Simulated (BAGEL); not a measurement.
# HF/3-21G (density fitting with qzvpp-jkfit) run of H5O2PSi (SMILES O[SiH](O)P)

What is the vertical singlet–triplet gap of H5O2PSi at HF/3-21G (density fitting with qzvpp-jkfit)? 

The calculation is run with BAGEL 1.2.2.

### 1 The structure to begin with

The species is H5O2PSi (9 atoms), typed as a singlet with charge 0. As SMILES, `O[SiH](O)P`. Geometry: a GFN2-xTB relaxation, a rough one for these elements and not checked as a minimum.

Bond lengths: O1–Si2 1.618 Å, Si2–O3 1.632 Å, Si2–P4 2.237 Å, O1–H5 0.953 Å, Si2–H6 1.464 Å, O3–H7 0.952 Å, P4–H8 1.380 Å, P4–H9 1.386 Å. Some angles: O1–Si2–O3 106.1°, O1–Si2–P4 105.4°, O3–Si2–P4 110.7°, O1–Si2–H6 109.6°, O3–Si2–H6 108.5°, P4–Si2–H6 116.1°, Si2–O1–H5 119.4°, Si2–O3–H7 121.3°, Si2–P4–H8 94.9°, Si2–P4–H9 95.3°.

### 2 A single-point energy at HF/3-21G (density fitting with qzvpp-jkfit)

Contents of input.json:

```json
{ "bagel": [

{
  "title": "molecule",
  "basis": "3-21g",
  "df_basis": "qzvpp-jkfit",
  "angstrom": "true",
  "geometry": [
    { "atom": "O", "xyz": [   -0.598440,    0.732470,   -1.513690 ] },
    { "atom": "Si", "xyz": [    0.207740,    0.343260,   -0.166420 ] },
    { "atom": "O", "xyz": [    1.601890,   -0.349340,   -0.656660 ] },
    { "atom": "P", "xyz": [   -1.084670,   -1.145630,    0.891320 ] },
    { "atom": "H", "xyz": [   -0.114980,    0.885170,   -2.321200 ] },
    { "atom": "H", "xyz": [    0.531970,    1.560420,    0.580470 ] },
    { "atom": "H", "xyz": [    2.142750,   -0.850900,   -0.055190 ] },
    { "atom": "H", "xyz": [   -2.132590,   -0.271040,    1.092610 ] },
    { "atom": "H", "xyz": [   -0.553670,   -0.904410,    2.148760 ] }
  ]
},
{
  "title": "hf"
},
{
  "title": "print",
  "file": "orbitals.molden",
  "orbitals": "true"
}

]}
```

Started as:

```console
$ BAGEL_NUM_THREADS=1 BAGEL input.json > input.out
```

Output:

```text
* using 1 threads per process

  ===============================================================
  ===============================================================

  *** Geometry ***

  { "atom" : "O", "xyz" : [     -1.130888,      1.384168,     -2.860460 ] },
  { "atom" : "Si", "xyz" : [      0.392572,      0.648667,     -0.314488 ] },
  { "atom" : "O", "xyz" : [      3.027133,     -0.660157,     -1.240908 ] },
  { "atom" : "P", "xyz" : [     -2.049729,     -2.164927,      1.684351 ] },
  { "atom" : "H", "xyz" : [     -0.217281,      1.672729,     -4.386432 ] },
  { "atom" : "H", "xyz" : [      1.005278,      2.948766,      1.096929 ] },
  { "atom" : "H", "xyz" : [      4.049211,     -1.607968,     -0.104294 ] },
  { "atom" : "H", "xyz" : [     -4.030011,     -0.512191,      2.064734 ] },
  { "atom" : "H", "xyz" : [     -1.046285,     -1.709087,      4.060568 ] },

  Number of auxiliary basis functions:      500

  Since a DF basis is specified, we compute 2- and 3-index integrals:
    o Being stored without compression. Storage requirement is 0.012 GB

  Number of basis functions:       54
  Number of electrons      :       50

    * METHOD: MOLECULE                             0.25

  *** RHF ***

  === Nuclear Repulsion ===
   232.6771551075

      * DIIS with orbital gradients will be used.

  === RHF iteration (3-21g) ===
      0       -778.07254527          0.02844533           0.05
      1       -778.20655960          0.01584051           0.05
      2       -778.25553459          0.00119688           0.05
      3       -778.25626882          0.00019015           0.05
      4       -778.25629988          0.00006432           0.05
      5       -778.25630333          0.00001590           0.05
      6       -778.25630349          0.00000671           0.05
      7       -778.25630350          0.00000133           0.06
      8       -778.25630350          0.00000038           0.06
      9       -778.25630350          0.00000018           0.05
     10       -778.25630350          0.00000004           0.05
     11       -778.25630350          0.00000001           0.05
     12       -778.25630350          0.00000000           0.05
    * SCF iteration converged.

    * Permanent dipole moment:
           (   -0.814115,    -0.364369,    -0.502132) a.u.

    * METHOD: HF                                   0.82

    * METHOD: PRINT                                0.01

  ===============================================================
```

It took 1.3 s on 1 thread of Intel Xeon Platinum 8259CL at 2.50GHz (Skylake/Cascade Lake), shared host; peak memory 0.09 GiB.

### 3 The triplet

input.json, as its differences from that of step 2:

```diff
@@ -20,3 +20,4 @@
 {
-  "title": "hf"
+  "title": "uhf",
+  "nopen": 2
 },
```

Started as:

```console
$ BAGEL_NUM_THREADS=1 BAGEL input.json > input.out
```

Output:

```text
* using 1 threads per process

  ===============================================================
  ===============================================================

  *** Geometry ***

  { "atom" : "O", "xyz" : [     -1.130888,      1.384168,     -2.860460 ] },
  { "atom" : "Si", "xyz" : [      0.392572,      0.648667,     -0.314488 ] },
  { "atom" : "O", "xyz" : [      3.027133,     -0.660157,     -1.240908 ] },
  { "atom" : "P", "xyz" : [     -2.049729,     -2.164927,      1.684351 ] },
  { "atom" : "H", "xyz" : [     -0.217281,      1.672729,     -4.386432 ] },
  { "atom" : "H", "xyz" : [      1.005278,      2.948766,      1.096929 ] },
  { "atom" : "H", "xyz" : [      4.049211,     -1.607968,     -0.104294 ] },
  { "atom" : "H", "xyz" : [     -4.030011,     -0.512191,      2.064734 ] },
  { "atom" : "H", "xyz" : [     -1.046285,     -1.709087,      4.060568 ] },

  Number of auxiliary basis functions:      500

  Since a DF basis is specified, we compute 2- and 3-index integrals:
    o Being stored without compression. Storage requirement is 0.012 GB

  Number of basis functions:       54
  Number of electrons      :       50

    * METHOD: MOLECULE                             0.25

  *** Open-shell HF ***

  === Nuclear Repulsion ===
   232.6771551075

      * DIIS with orbital gradients will be used.

  === UHF iteration (3-21g) ===
      0       -777.76979472          0.05804388           0.10
      1       -777.92616434          0.03707787           0.10
      2       -777.98242189          0.02339590           0.10
      3       -778.01328179          0.00231724           0.10
      4       -778.02008965          0.00177092           0.10
      5       -778.02479677          0.00139421           0.10
      6       -778.02851780          0.00085352           0.10
      7       -778.02967579          0.00045583           0.10
      8       -778.03008071          0.00021811           0.10
      9       -778.03019682          0.00013385           0.10
     10       -778.03023213          0.00007728           0.10
     11       -778.03024703          0.00003972           0.10
     12       -778.03024999          0.00001998           0.10
     13       -778.03025109          0.00001005           0.10
     14       -778.03025149          0.00000437           0.10
     15       -778.03025160          0.00000181           0.11
     16       -778.03025161          0.00000149           0.11
     17       -778.03025162          0.00000120           0.10
     18       -778.03025164          0.00000102           0.10
     19       -778.03025164          0.00000092           0.10
     20       -778.03025165          0.00000086           0.10
     21       -778.03025166          0.00000074           0.10
     22       -778.03025167          0.00000055           0.10
     23       -778.03025167          0.00000027           0.10
     24       -778.03025167          0.00000016           0.10
     25       -778.03025167          0.00000006           0.10
     26       -778.03025167          0.00000003           0.10
     27       -778.03025167          0.00000002           0.10
     28       -778.03025167          0.00000002           0.10
     29       -778.03025167          0.00000001           0.10
     30       -778.03025167          0.00000001           0.10
     31       -778.03025167          0.00000001           0.10
     32       -778.03025167          0.00000001           0.09
    * SCF iteration converged.

    * S^2 (UHF) is 2.0069

    * Permanent dipole moment:
           (   -0.838301,     0.003437,    -0.124353) a.u.

    * METHOD: UHF                                  3.41

    * METHOD: PRINT                                0.01

  ===============================================================
```

Wall time 3.9 s (1 thread of Intel Xeon Platinum 8259CL at 2.50GHz (Skylake/Cascade Lake), shared host); peak memory 0.09 GiB.

### 4 Results

At HF/3-21G (density fitting with qzvpp-jkfit):

| quantity | value |
| --- | --- |
| singlet: total energy | -778.25630 Eh |
| singlet: dipole moment | 2.60 D |
| singlet: HOMO energy | -9.93 eV |
| singlet: LUMO energy | 4.26 eV |
| singlet: HOMO–LUMO gap | 14.19 eV |
| triplet: total energy | -778.03025 Eh |
| triplet: dipole moment | 2.15 D |
| triplet: ⟨S²⟩ | 2.007 |
| vertical energy of the triplet above the singlet | 6.151 eV |

At this shape the triplet lies 6.15 eV (142 kcal/mol) above the singlet.
